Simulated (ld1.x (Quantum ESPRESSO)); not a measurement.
# Eu: generating and testing an RRKJ potential, part 2 of 2

Do these settings give a usable potential? It is generated, then checked for transferability, scattering, ghosts and hardness.

ld1.x (Quantum ESPRESSO) 7.5; PBE, scalar-relativistic. Earlier steps stand in the parts before.

## Step 3: Configuration tests

Contents of Eu.test.in:

```
 &input
   title='Eu', zed=63., rel=1, dft='PBE', iswitch=2,
   config='[Xe] 4f7 5d0 6s2 6p0'
 /
 &test
   file_pseudo='Eu.UPF', nconf=8,
   configts(1)='4f7 5s2 5p6 5d0 6s2 6p0',
   configts(2)='4f7 5s2 5p6 5d0 6s1 6p0',
   configts(3)='4f7 5s2 5p6 5d0 6s0 6p0',
   configts(4)='4f6 5s2 5p6 5d0 6s0 6p0',
   configts(5)='4f7 5s2 5p6 5d1 6s1 6p0',
   configts(6)='4f7 5s2 5p6 5d0 6s1 6p1',
   configts(7)='4f7 5s2 5p6 5d0 6s0 6p1',
   configts(8)='4f7 5s1 5p6 5d0 6s2 6p0'
 /
```

Command:

```
ld1.x < Eu.test.in > Eu.test.out
```

Eu.test.out, the pseudopotential blocks, each with the warnings that came before it:

```text
     Warning: n=3, l=1 expected 1 nodes, found 0
     ---------------------- Testing the pseudopotential ----------------------

     Eu
     scalar relativistic calculation

     atomic number is 63.00   valence charge is 17.00
     dft =PBE   lsd =0 sic =0 latt =0  beta=0.20 tr2=1.0E-14
     mesh =1261 r(mesh) = 100.16965 xmin = -7.00 dx = 0.01250

     n l     nl             e AE (Ry)        e PS (Ry)    De AE-PS (Ry)
     4 3     4F   1( 7.00)       -0.19965       -0.19965        0.00000
     1 0     5S   1( 2.00)       -3.28277       -3.28277       -0.00000
     2 1     5P   1( 6.00)       -1.74730       -1.74731        0.00002
     3 2     5D   1( 0.00)       -0.11443       -0.11443        0.00000
     2 0     6S   1( 2.00)       -0.26626       -0.28428        0.01802  !
     3 1     6P   1( 0.00)       -0.08792       -0.08792        0.00000

     eps = 4.2E-15  iter = 28

     Etot =  -21688.134426 Ry,  -10844.067213 Ha, -295082.101416 eV
     Etotps =  -184.050816 Ry,     -92.025408 Ha,   -2504.138927 eV

     Ekin =     155.109769 Ry,      77.554884 Ha,    2110.375917 eV
     Encl =    -374.595726 Ry,    -187.297863 Ha,   -5096.634495 eV
     Ehrt =     171.190899 Ry,      85.595450 Ha,    2329.170839 eV
     Ecxc =     -20.503456 Ry,     -10.251728 Ha,    -278.963725 eV
     Epseu=    -115.252303 Ry,     -57.626151 Ha,   -1568.087462 eV

     ---------------------- End of pseudopotential test ----------------------

     ---------------------- Testing the pseudopotential ----------------------

     Eu
     scalar relativistic calculation

     atomic number is 63.00   valence charge is 17.00
     dft =PBE   lsd =0 sic =0 latt =0  beta=0.20 tr2=1.0E-14
     mesh =1261 r(mesh) = 100.16965 xmin = -7.00 dx = 0.01250

     n l     nl             e AE (Ry)        e PS (Ry)    De AE-PS (Ry)
     4 3     4F   1( 7.00)       -0.65419       -0.67315        0.01896  !
     1 0     5S   1( 2.00)       -3.74202       -3.75804        0.01602  !
     2 1     5P   1( 6.00)       -2.20537       -2.22067        0.01530  !
     3 2     5D   1( 0.00)       -0.52385       -0.53346        0.00962  !
     2 0     6S   1( 1.00)       -0.62670       -0.65945        0.03275  !
     3 1     6P   1( 0.00)       -0.39243       -0.11773       -0.27470  !

     eps = 9.8E-15  iter = 24

     Etot =  -21687.692061 Ry,  -10843.846031 Ha, -295076.082731 eV
     Etotps =  -183.583337 Ry,     -91.791668 Ha,   -2497.778544 eV
     dEtot_ae =       0.442365 Ry
     dEtot_ps =       0.467480 Ry,   Delta E=      -0.025114 Ry

     Ekin =     155.536518 Ry,      77.768259 Ha,    2116.182137 eV
     Encl =    -366.522097 Ry,    -183.261048 Ha,   -4986.787174 eV
     Ehrt =     163.437103 Ry,      81.718552 Ha,    2223.675074 eV
     Ecxc =     -20.215978 Ry,     -10.107989 Ha,    -275.052392 eV
     Epseu=    -115.818884 Ry,     -57.909442 Ha,   -1575.796189 eV

     ---------------------- End of pseudopotential test ----------------------

     ---------------------- Testing the pseudopotential ----------------------

     Eu
     scalar relativistic calculation

     atomic number is 63.00   valence charge is 17.00
     dft =PBE   lsd =0 sic =0 latt =0  beta=0.20 tr2=1.0E-14
     mesh =1261 r(mesh) = 100.16965 xmin = -7.00 dx = 0.01250

     n l     nl             e AE (Ry)        e PS (Ry)    De AE-PS (Ry)
     4 3     4F   1( 7.00)       -1.18690       -1.23464        0.04774  !
     1 0     5S   1( 2.00)       -4.28010       -4.31911        0.03901  !
     2 1     5P   1( 6.00)       -2.73905       -2.77488        0.03583  !
     3 2     5D   1( 0.00)       -1.00115       -1.02175        0.02060  !
     2 0     6S   1( 0.00)       -1.02646       -1.08128        0.05482  !
     3 1     6P   1( 0.00)       -0.72712       -0.21814       -0.50898  !

     eps = 7.6E-15  iter = 22

     Etot =  -21686.866256 Ry,  -10843.433128 Ha, -295064.847080 eV
     Etotps =  -182.714392 Ry,     -91.357196 Ha,   -2485.955944 eV
     dEtot_ae =       1.268170 Ry
     dEtot_ps =       1.336425 Ry,   Delta E=      -0.068254 Ry

     Ekin =     156.091027 Ry,      78.045513 Ha,    2123.726611 eV
     Encl =    -356.992477 Ry,    -178.496239 Ha,   -4857.130095 eV
     Ehrt =     154.761466 Ry,      77.380733 Ha,    2105.637020 eV
     Ecxc =     -19.903565 Ry,      -9.951782 Ha,    -270.801797 eV
     Epseu=    -116.670843 Ry,     -58.335421 Ha,   -1587.387682 eV

     ---------------------- End of pseudopotential test ----------------------

     Warning: n=1, l=0 expected 0 nodes, found 1
     ---------------------- Testing the pseudopotential ----------------------

     Eu
     scalar relativistic calculation

     atomic number is 63.00   valence charge is 17.00
     dft =PBE   lsd =0 sic =0 latt =0  beta=0.20 tr2=1.0E-14
     mesh =1261 r(mesh) = 100.16965 xmin = -7.00 dx = 0.01250

     n l     nl             e AE (Ry)        e PS (Ry)    De AE-PS (Ry)
     4 3     4F   1( 6.00)       -2.43265       -2.45420        0.02155  !
     1 0     5S   1( 2.00)       -5.35666       -5.43069        0.07403  !
     2 1     5P   1( 6.00)       -3.74331       -3.78764        0.04433  !
     3 2     5D   1( 0.00)       -1.80639       -1.79010       -0.01629  !
     2 0     6S   1( 0.00)       -1.63452       -1.73673        0.10221  !
     3 1     6P   1( 0.00)       -1.24859       -1.27201        0.02343  !

     eps = 2.7E-15  iter = 23

     Etot =  -21685.072764 Ry,  -10842.536382 Ha, -295040.445375 eV
     Etotps =  -180.884826 Ry,     -90.442413 Ha,   -2461.063434 eV
     dEtot_ae =       3.061663 Ry
     dEtot_ps =       3.165990 Ry,   Delta E=      -0.104328 Ry

     Ekin =     143.490074 Ry,      71.745037 Ha,    1952.281907 eV
     Encl =    -337.687024 Ry,    -168.843512 Ha,   -4594.466026 eV
     Ehrt =     138.162152 Ry,      69.081076 Ha,    1879.791843 eV
     Ecxc =     -18.625213 Ry,      -9.312607 Ha,    -253.408937 eV
     Epseu=    -106.224814 Ry,     -53.112407 Ha,   -1445.262220 eV

     ---------------------- End of pseudopotential test ----------------------

     ---------------------- Testing the pseudopotential ----------------------

     Eu
     scalar relativistic calculation

     atomic number is 63.00   valence charge is 17.00
     dft =PBE   lsd =0 sic =0 latt =0  beta=0.20 tr2=1.0E-14
     mesh =1261 r(mesh) = 100.16965 xmin = -7.00 dx = 0.01250

     n l     nl             e AE (Ry)        e PS (Ry)    De AE-PS (Ry)
     4 3     4F   1( 7.00)       -0.13039       -0.15090        0.02051  !
     1 0     5S   1( 2.00)       -3.20678       -3.22624        0.01946  !
     2 1     5P   1( 6.00)       -1.67672       -1.69051        0.01379  !
     3 2     5D   1( 1.00)       -0.07829       -0.08461        0.00633  !
     2 0     6S   1( 1.00)       -0.24265       -0.26239        0.01974  !
     3 1     6P   1( 0.00)       -0.07912       -0.07912        0.00000

     eps = 4.2E-15  iter = 32

     Etot =  -21687.975562 Ry,  -10843.987781 Ha, -295079.939950 eV
     Etotps =  -183.876533 Ry,     -91.938267 Ha,   -2501.767681 eV
     dEtot_ae =       0.158865 Ry
     dEtot_ps =       0.174283 Ry,   Delta E=      -0.015418 Ry

     Ekin =     155.576760 Ry,      77.788380 Ha,    2116.729649 eV
     Encl =    -375.717292 Ry,    -187.858646 Ha,   -5111.894182 eV
     Ehrt =     172.053832 Ry,      86.026916 Ha,    2340.911633 eV
     Ecxc =     -20.567354 Ry,     -10.283677 Ha,    -279.833113 eV
     Epseu=    -115.222477 Ry,     -57.611239 Ha,   -1567.681668 eV

     ---------------------- End of pseudopotential test ----------------------

     BEWARE! Errors in PS-KS equations
     Warning: n=3, l=2 expected 0 nodes, found 1
     ---------------------- Testing the pseudopotential ----------------------

     Eu
     scalar relativistic calculation

     atomic number is 63.00   valence charge is 17.00
     dft =PBE   lsd =0 sic =0 latt =0  beta=0.20 tr2=1.0E-14
     mesh =1261 r(mesh) = 100.16965 xmin = -7.00 dx = 0.01250

     n l     nl             e AE (Ry)        e PS (Ry)    De AE-PS (Ry)
     4 3     4F   1( 7.00)       -0.29615       -0.67315        0.37700  !
     1 0     5S   1( 2.00)       -3.38281       -3.75804        0.37523  !
     2 1     5P   1( 6.00)       -1.84625       -2.22067        0.37443  !
     3 2     5D   1( 0.00)       -0.18669       -0.18669        0.00000
     2 0     6S   1( 1.00)       -0.32010       -0.65945        0.33935  !
     3 1     6P   1( 1.00)       -0.13127       -0.03915       -0.09213  !

     eps = 1.6E-15  iter = 33

     Etot =  -21687.950856 Ry,  -10843.975428 Ha, -295079.603810 eV
     Etotps =  -183.622485 Ry,     -91.811242 Ha,   -2498.311181 eV
     dEtot_ae =       0.183571 Ry
     dEtot_ps =       0.428331 Ry,   Delta E=      -0.244761 Ry

     Ekin =     155.497369 Ry,      77.748685 Ha,    2115.649488 eV
     Encl =    -366.522097 Ry,    -183.261048 Ha,   -4986.787172 eV
     Ehrt =     163.437103 Ry,      81.718552 Ha,    2223.675071 eV
     Ecxc =     -20.215978 Ry,     -10.107989 Ha,    -275.052391 eV
     Epseu=    -115.818883 Ry,     -57.909441 Ha,   -1575.796177 eV

     ---------------------- End of pseudopotential test ----------------------

     BEWARE! Errors in PS-KS equations
     Warning: n=2, l=1 expected 0 nodes, found 1
     Warning: n=4, l=3 expected 0 nodes, found 1
     ---------------------- Testing the pseudopotential ----------------------

     Eu
     scalar relativistic calculation

     atomic number is 63.00   valence charge is 17.00
     dft =PBE   lsd =0 sic =0 latt =0  beta=0.20 tr2=1.0E-14
     mesh =1261 r(mesh) = 100.16965 xmin = -7.00 dx = 0.01250

     n l     nl             e AE (Ry)        e PS (Ry)    De AE-PS (Ry)
     4 3     4F   1( 7.00)       -0.74544       -1.23464        0.48921  !
     1 0     5S   1( 2.00)       -3.83637       -4.31911        0.48274  !
     2 1     5P   1( 6.00)       -2.29765       -2.77488        0.47723  !
     3 2     5D   1( 0.00)       -0.59438       -0.59438        0.00000
     2 0     6S   1( 0.00)       -0.67915       -0.88289        0.20374  !
     3 1     6P   1( 1.00)       -0.44195       -0.03978       -0.40218  !

     eps = 6.5E-15  iter = 54

     Etot =  -21687.456187 Ry,  -10843.728094 Ha, -295072.873505 eV
     Etotps =  -182.754169 Ry,     -91.377084 Ha,   -2486.497135 eV
     dEtot_ae =       0.678239 Ry
     dEtot_ps =       1.296648 Ry,   Delta E=      -0.618409 Ry

     Ekin =     156.051250 Ry,      78.025625 Ha,    2123.185420 eV
     Encl =    -356.992477 Ry,    -178.496238 Ha,   -4857.130088 eV
     Ehrt =     154.761466 Ry,      77.380733 Ha,    2105.637015 eV
     Ecxc =     -19.903565 Ry,      -9.951782 Ha,    -270.801797 eV
     Epseu=    -116.670843 Ry,     -58.335421 Ha,   -1587.387684 eV

     ---------------------- End of pseudopotential test ----------------------

     ---------------------- Testing the pseudopotential ----------------------

     Eu
     scalar relativistic calculation

     atomic number is 63.00   valence charge is 17.00
     dft =PBE   lsd =0 sic =0 latt =0  beta=0.20 tr2=1.0E-14
     mesh =1261 r(mesh) = 100.16965 xmin = -7.00 dx = 0.01250

     n l     nl             e AE (Ry)        e PS (Ry)    De AE-PS (Ry)
     4 3     4F   1( 7.00)       -1.07007       -1.08311        0.01304  !
     1 0     5S   1( 1.00)       -4.12721       -4.12034       -0.00687  !
     2 1     5P   1( 6.00)       -2.54792       -2.53502       -0.01290  !
     3 2     5D   1( 0.00)       -0.73073       -0.70380       -0.02693  !
     2 0     6S   1( 2.00)       -0.74035       -0.77534        0.03499  !
     3 1     6P   1( 0.00)       -0.46494       -0.46381       -0.00113

     eps = 4.0E-15  iter = 26

     Etot =  -21684.443621 Ry,  -10842.221811 Ha, -295031.885456 eV
     Etotps =  -180.361472 Ry,     -90.180736 Ha,   -2453.942840 eV
     dEtot_ae =       3.690805 Ry
     dEtot_ps =       3.689344 Ry,   Delta E=       0.001461 Ry

     Ekin =     160.285070 Ry,      80.142535 Ha,    2180.789480 eV
     Encl =    -359.141715 Ry,    -179.570857 Ha,   -4886.371958 eV
     Ehrt =     157.784148 Ry,      78.892074 Ha,    2146.762693 eV
     Ecxc =     -19.654007 Ry,      -9.827004 Ha,    -267.406391 eV
     Epseu=    -119.634968 Ry,     -59.817484 Ha,   -1627.716664 eV

     ---------------------- End of pseudopotential test ----------------------
```

2 tests gave no usable energy difference (4f7 5s2 5p6 5d0 6s1 6p1; 4f7 5s2 5p6 5d0 6s0 6p1).

The tests as a table, with energies relative to 4f7 5s2 5p6 5d0 6s2 6p0. A star marks tests that logged a warning.

```tsv
valence configuration	charge	ΔE all-electron (eV)	error AE − PS (meV)
4f7 5s2 5p6 5d0 6s1 6p0	+1	6.019	-342
4f7 5s2 5p6 5d0 6s0 6p0	+2	17.254	-929
4f6 5s2 5p6 5d0 6s0 6p0 *	+3	41.656	-1419
4f7 5s2 5p6 5d1 6s1 6p0	0	2.161	-210
4f7 5s1 5p6 5d0 6s2 6p0	+1	50.216	+20
```

## Step 4: Scattering by logarithmic derivatives

Taken from the files of the generation run. The phase is arctan(r·u′/u) with u = r·R, unwrapped, with energies in Ry. A pole is an energy at which the radial function vanishes at the test radius. The pseudo phase is shifted by a multiple of π to meet the all-electron one at the reference energy. Levels narrower than the energy grid can be missing from the poles. The last column is the largest difference on the grid between −1 and +1 Ry.

```tsv
channel	radius (bohr)	reference (Ry)	poles AE	poles PS	window around the reference with phases within 0.05 rad (Ry)	largest difference near zero (rad)
s	4.32	-3.28	-3.29, 0.34, 3.49	-3.29, 0.25, 2.89	below -0.5	0.214
p	4.32	-1.75	-1.75, 0.97, 4.34	-1.75, 0.96, 4.25	below 2.2	0.008
d	4.32	-0.11	0.08, 2.22	0.08, 2.72	below 0.6	0.500
f	4.32	-0.20	-0.19, 1.62, 4.21	-0.19, 1.66, 4.49	below 2.3	0.034
```

Phases (rad) along the scan:

```tsv
E (Ry)	d AE	d PS	f AE	f PS
-5.00	1.466	1.466	1.470	1.470
-4.48	1.460	1.461	1.465	1.465
-3.96	1.453	1.453	1.459	1.459
-3.44	1.445	1.445	1.451	1.451
-2.92	1.433	1.434	1.442	1.442
-2.40	1.419	1.419	1.430	1.430
-1.88	1.398	1.398	1.415	1.415
-1.36	1.365	1.366	1.392	1.392
-0.84	1.299	1.300	1.357	1.357
-0.32	0.961	0.964	1.279	1.279
0.20	-1.688	-1.681	-1.999	-1.998
0.72	-2.190	-2.094	-3.250	-3.216
1.24	-4.279	-4.043	-4.550	-4.539
1.76	-4.616	-4.544	-4.752	-4.739
2.28	-4.722	-4.660	-4.938	-4.896
2.80	-4.804	-4.720	-6.645	-5.742
3.32	-4.947	-4.766	-7.684	-7.603
3.84	-6.140	-4.814	-7.807	-7.774
4.36	-7.615	-4.883	-7.871	-7.841
4.88	-7.761	-5.034	-7.933	-7.891
```

## Step 5: Plane-wave convergence, by spherical Bessel functions

This step uses the generator's waves and projectors in a separate script. Basis: spherical Bessel functions vanishing at 20 bohr, q² up to the cutoff; potential fixed at the reference.

All-electron valence levels (Ry): 5s -3.2828, 6s -0.2663, 5d -0.1144, 4f -0.1996, 5p -1.7473, 6p -0.0879. The lowest levels of each channel (Ry) by cutoff; the last column sums, over occupied levels, occupation times the distance from the level at 400 Ry. A positive value at high cutoff is not a bound level.

```tsv
cutoff (Ry)	s #1	s #2	d #1	f #1	p #1	p #2	Σ f·Δε (mRy)
8	-3.2257	-0.2788	-0.1111	0.0921	-1.6357	-0.0809	2837.0
15	-3.2694	-0.2808	-0.1144	0.0921	-1.6686	-0.0839	2548.2
30	-3.2826	-0.2841	-0.1144	0.0921	-1.7391	-0.0877	2092.3
45	-3.2828	-0.2842	-0.1144	0.0921	-1.7448	-0.0881	2057.4
70	-3.2828	-0.2843	-0.1144	0.0602	-1.7469	-0.0882	1821.6
100	-3.2828	-0.2843	-0.1144	-0.1974	-1.7472	-0.0882	16.2
120	-3.2828	-0.2843	-0.1144	-0.1983	-1.7473	-0.0882	9.7
160	-3.2828	-0.2843	-0.1144	-0.1995	-1.7473	-0.0882	1.5
180	-3.2828	-0.2843	-0.1144	-0.1996	-1.7473	-0.0882	0.8
230	-3.2828	-0.2843	-0.1144	-0.1997	-1.7473	-0.0882	0.2
400	-3.2828	-0.2843	-0.1144	-0.1997	-1.7473	-0.0882	0.0
```

The sum stays within 10 mRy from 120 Ry and within 1 mRy from 180 Ry. The sum leaves out empty levels, which can need more. Ghost test: no level below the all-electron spectrum of its channel (s, d, f, p tested).

## Step 6: Outcome

This closing draws on all 2 parts.

| quantity | value |
| --- | --- |
| cutoffs for 10 and 1 mRy, occupied levels | 120 Ry and 180 Ry |
| bound ghosts | none found |
| largest miss of a reference level | 245 meV (6s) |
| largest test error (AE − PS) | -1419 meV, for 4f6 5s2 5p6 5d0 6s0 6p0 (one of 4 tests with a warning) (2 tests unsolved) |
| largest phase difference near zero energy, channels read | 0.500 rad |

Already in the reference configuration the 6s level is off by 245 meV; it has no partial wave or projector of its own. By total energies transferability is poor: the largest error is 1419 meV on 41.7 eV, for 4f6 5s2 5p6 5d0 6s0 6p0. Of the tests 2 gave no usable energy difference, which is a warning in itself. It counts as hard, with 120 Ry needed at the looser tolerance. The slowest occupied level is 4f: taken alone it needs 140 Ry to come within 1 mRy, against 70 Ry for 5p. No bound ghost shows below the valence levels. Near zero energy the largest phase difference among the channels read is 0.50 rad, in the d channel.

Time and hardware: the calculation behind this took 2.2 s (wall time) on one thread (processor not recorded).
